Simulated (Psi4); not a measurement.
# USVWN5/def2-TZVP (core potential) run of SnH3O (SMILES [OH][SnH2])

Aim: the vertical doublet–quartet gap of SnH3O at USVWN5/def2-TZVP (core potential), from 2 runs. 

Program for the calculation: Psi4 1.11.

1 further run of the same task is left out (set aside as unsound or not needed).

## Step 1: Starting point

SnH3O has 5 atoms, charge 0, and is taken as a doublet. As SMILES, `[OH][SnH2]`. Geometry: relaxed at PBE0-D4/def2-TZVP. This is one conformer, not always the lowest.

Bond lengths: O1–Sn2 1.976 Å, O1–H3 0.960 Å, Sn2–H4 1.735 Å, Sn2–H5 1.722 Å. Angles: O1–Sn2–H4 106.9°, O1–Sn2–H5 101.9°, Sn2–O1–H3 113.3°, H4–Sn2–H5 111.7°.

## Step 2: A single-point energy at USVWN5/def2-TZVP (core potential)

The input, calc.dat:

```
memory 1.6 GB

molecule system {
  0 2
  O      0.707400    -0.732900     0.861900
  Sn     0.104500     0.308800    -0.705500
  H      0.368600    -1.631300     0.873200
  H     -1.606800     0.061300    -0.845900
  H      0.476300     1.920400    -0.224900
  symmetry c1
  no_reorient
  no_com
}

set globals {
  basis                def2-TZVP
  reference            uks
  puream               true
  e_convergence        1e-09
  d_convergence        1e-08
  scf_type             pk
  dft_radial_points    99
  dft_spherical_points 590
  maxiter              200
}

energy_value, wavefunction = energy("scf", dft_functional={"name": "SVWN5", "x_functionals": {"LDA_X": {}}, "c_functionals": {"LDA_C_VWN": {}}}, return_wfn=True)
oeprop(wavefunction, "QUADRUPOLE", "MULLIKEN_CHARGES", "DIPOLE", title="SCF")
print_variables()
```

Run with:

```console
$ psi4 -i calc.dat -o calc.out -n 1
```

calc.out:

```text
[...]
    !!!  WARNING: ECP capability is in beta. Please check occupations closely.  !!!
[...]
  Running in c1 symmetry.
[...]
  Nuclear repulsion =   73.023538425356065
[...]
  Multiplicity = 2
[...]
  Nalpha       = 17
  Nbeta        = 16
[...]
    Number of basis functions: 99
[...]
 WARNING: Atomic UHF is not converging! Try casting from a smaller basis or call Rob at CCMST.
   -------------------------
[...]
   @UKS iter   1:  -290.00920687900754   -9.23057e-01   1.04020e-02 DIIS/ADIIS
[...]
   @UKS iter  14:  -290.43416547246608   -1.53477e-12   3.43252e-09 DIIS
[...]
   @S^2 Observed:                7.508282006E-01
[...]
    Orbital Energies [Eh]
    ---------------------
    Alpha Occupied:
       1A    -18.605840     2A     -4.886685     3A     -3.271299
       4A     -3.268852     5A     -3.267373     6A     -0.960754
       7A     -0.943539     8A     -0.942191     9A     -0.939854
      10A     -0.939413    11A     -0.867561    12A     -0.486593
      13A     -0.398740    14A     -0.313571    15A     -0.296557
      16A     -0.275094    17A     -0.186982
    Alpha Virtual:
      18A     -0.057244    19A     -0.010946    20A      0.007571
      21A      0.044158    22A      0.073559    23A      0.077181
      24A      0.104488    25A      0.133992    26A      0.152219
[...]
  @UKS Final Energy:  -290.43416547246608
   => Energetics <=
    Nuclear Repulsion Energy =             73.0235384253560653
    One-Electron Energy =                -627.1676103540153235
    Two-Electron Energy =                 290.4684469901545754
    DFT Exchange-Correlation Energy =     -26.7585405339613445
    Empirical Dispersion Energy =           0.0000000000000000
    VV10 Nonlocal Energy =                  0.0000000000000000
    Total Energy =                       -290.4341654724660771
[...]
 Multipole Moments:
 ------------------------------------------------------------------------------------
     Multipole            Electronic (a.u.)      Nuclear  (a.u.)        Total (a.u.)
 ------------------------------------------------------------------------------------
 L = 1.  Multiply by 2.5417464519 to convert [e a0] to [Debye]
 Dipole X            :        -13.9174251           13.5990361           -0.3183890
 Dipole Y            :         -2.6741696            2.4203612           -0.2538084
 Dipole Z            :         16.2053696          -16.6738095           -0.4684399
 Magnitude           :                                                    0.6206659
 L = 2.  Multiply by 1.3450342976 to convert [e a0^2] to [Debye ang]
 Quadrupole XX       :        -51.0804164           25.6691621          -25.4112543
 Quadrupole XY       :         11.9499141          -11.5088419            0.4410722
[...]
  Mulliken Charges: (a.u.)
   Center  Symbol    Alpha    Beta     Spin     Total
       1     O     4.35870  4.24277  0.11594 -0.60147
       2    SN    11.16661 10.48760  0.67901  0.34580
       3     H     0.34097  0.34301 -0.00204  0.31602
       4     H     0.57370  0.46313  0.11057 -0.03684
       5     H     0.56002  0.46350  0.09652 -0.02352
   Total alpha = 17.00000, Total beta = 16.00000, Total charge =  0.00000
  Variable Map:
  ----------------------------------------------------------------------------
  "CURRENT ENERGY"              =>    -290.434165472466
[...]
```

Run time: 15 s. Hardware: 1 thread of AMD EPYC 9R45 (Zen 5), shared host; peak memory 0.58 GiB.

## Step 3: The quartet: energy and forces at USVWN5/def2-TZVP (core potential)

The input, calc.py:

```python
import psi4

psi4.set_memory('1600 MB')
psi4.set_num_threads(1)
psi4.core.set_output_file('output.dat', False)

mol = psi4.geometry("""
0 4
O      0.707400    -0.732900     0.861900
Sn     0.104500     0.308800    -0.705500
H      0.368600    -1.631300     0.873200
H     -1.606800     0.061300    -0.845900
H      0.476300     1.920400    -0.224900
symmetry c1
""")

options = {'basis': 'def2-TZVP', 'reference': 'uks', 'puream': True, 'e_convergence': 1e-09, 'd_convergence': 1e-08, 'scf_type': 'pk', 'dft_radial_points': 99, 'dft_spherical_points': 590, 'maxiter': 200}
psi4.set_options(options)

e, wfn = psi4.gradient("scf", dft_functional={"name": "SVWN5", "x_functionals": {"LDA_X": {}}, "c_functionals": {"LDA_C_VWN": {}}}, return_wfn=True)
psi4.oeprop(wfn, "MULLIKEN_CHARGES", "DIPOLE", "WIBERG_LOWDIN_INDICES")
print('gradient / Eh bohr^-1')
print(e.np.round(6))
print(f'energy = {wfn.energy():.10f} Eh')
```

Run with:

```console
$ python calc.py
```

output.dat:

```text
[...]
    !!!  WARNING: ECP capability is in beta. Please check occupations closely.  !!!
[...]
  Running in c1 symmetry.
[...]
  Nuclear repulsion =   73.023538425356065
[...]
  Multiplicity = 4
[...]
  Nalpha       = 18
  Nbeta        = 15
[...]
    Number of basis functions: 99
[...]
 WARNING: Atomic UHF is not converging! Try casting from a smaller basis or call Rob at CCMST.
   -------------------------
[...]
   @UKS iter   1:  -289.70272683695134   -5.68560e-01   1.10092e-02 ADIIS/DIIS
[...]
   @UKS iter  18:  -290.22385286366773    0.00000e+00   8.85836e-09 DIIS
[...]
   @S^2 Observed:                3.753430194E+00
[...]
    Orbital Energies [Eh]
    ---------------------
    Alpha Occupied:
       1A    -18.674193     2A     -4.908449     3A     -3.293316
       4A     -3.292299     5A     -3.287462     6A     -0.992491
       7A     -0.969884     8A     -0.966127     9A     -0.961735
      10A     -0.960879    11A     -0.919580    12A     -0.528851
      13A     -0.451856    14A     -0.366744    15A     -0.352330
      16A     -0.347373    17A     -0.216659    18A     -0.087816
    Alpha Virtual:
      19A     -0.044416    20A     -0.020639    21A      0.011428
      22A      0.053689    23A      0.058250    24A      0.082984
      25A      0.107567    26A      0.122601    27A      0.138947
[...]
  @UKS Final Energy:  -290.22385286366773
   => Energetics <=
    Nuclear Repulsion Energy =             73.0235384253560653
    One-Electron Energy =                -625.9736650962508975
    Two-Electron Energy =                 289.4059638213738594
    DFT Exchange-Correlation Energy =     -26.6796900141467432
    Empirical Dispersion Energy =           0.0000000000000000
    VV10 Nonlocal Energy =                  0.0000000000000000
    Total Energy =                       -290.2238528636677302
[...]
  -Total Gradient:
     Atom            X                  Y                   Z
    ------   -----------------  -----------------  -----------------
       1       -0.015021487743    -0.013666907765    -0.043928605661
       2       -0.007887026206    -0.014405166035     0.048934693012
       3        0.003435537603     0.043326032981     0.000798603013
       4        0.016041703873    -0.006248256876    -0.004658776087
       5        0.003433915909    -0.009007727189    -0.001141726123
[...]
 Multipole Moments:
 ------------------------------------------------------------------------------------
     Multipole            Electronic (a.u.)      Nuclear  (a.u.)        Total (a.u.)
 ------------------------------------------------------------------------------------
 L = 1.  Multiply by 2.5417464519 to convert [e a0] to [Debye]
 Dipole X            :         -3.5045209            3.2399778           -0.2645431
 Dipole Y            :          8.8879562           -9.0966471           -0.2086909
 Dipole Z            :        -15.1964576           15.1996945            0.0032369
 Magnitude           :                                                    0.3369650
[...]
  Mulliken Charges: (a.u.)
   Center  Symbol    Alpha    Beta     Spin     Total
       1     O     4.39842  3.87294  0.52548 -0.27136
       2    SN    11.94003 10.20828  1.73175 -0.14832
       3     H     0.45797  0.31855  0.13942  0.22347
       4     H     0.62395  0.25720  0.36675  0.11885
       5     H     0.57962  0.34303  0.23659  0.07735
   Total alpha = 18.00000, Total beta = 15.00000, Total charge =  0.00000
  Wiberg Bond Indices using Orthogonal Lowdin Orbitals:
  Total Bond Index:
[...]
```

Standard output:

```text
gradient / Eh bohr^-1
[[-0.015021 -0.013667 -0.043929]
 [-0.007887 -0.014405  0.048935]
 [ 0.003436  0.043326  0.000799]
 [ 0.016042 -0.006248 -0.004659]
 [ 0.003434 -0.009008 -0.001142]]
energy = -290.2238528637 Eh
```

Run time: 26 s. Hardware: 1 thread of AMD EPYC 9R45 (Zen 5), shared host; peak memory 0.58 GiB.

## Step 4: Summary of results

At USVWN5/def2-TZVP (core potential):

```
                                        quantity          value
                           doublet: total energy  -290.43417 Eh
                          doublet: dipole moment         1.58 D
     doublet: HOMO energy (highest over α and β)       -5.09 eV
      doublet: LUMO energy (lowest over α and β)       -4.31 eV
                                   doublet: ⟨S²⟩          0.751
                           quartet: total energy  -290.22385 Eh
                          quartet: dipole moment         0.86 D
     quartet: HOMO energy (highest over α and β)       -2.39 eV
                                   quartet: ⟨S²⟩          3.753
               quartet: largest force on an atom     2.654 eV/Å
vertical energy of the quartet above the doublet       5.723 eV
```

What this shows: At this shape the quartet lies 5.72 eV (552 kJ/mol) above the doublet. Mulliken charges (quartet) run from -0.27 on O1 to +0.22 on H3; they depend strongly on the basis.
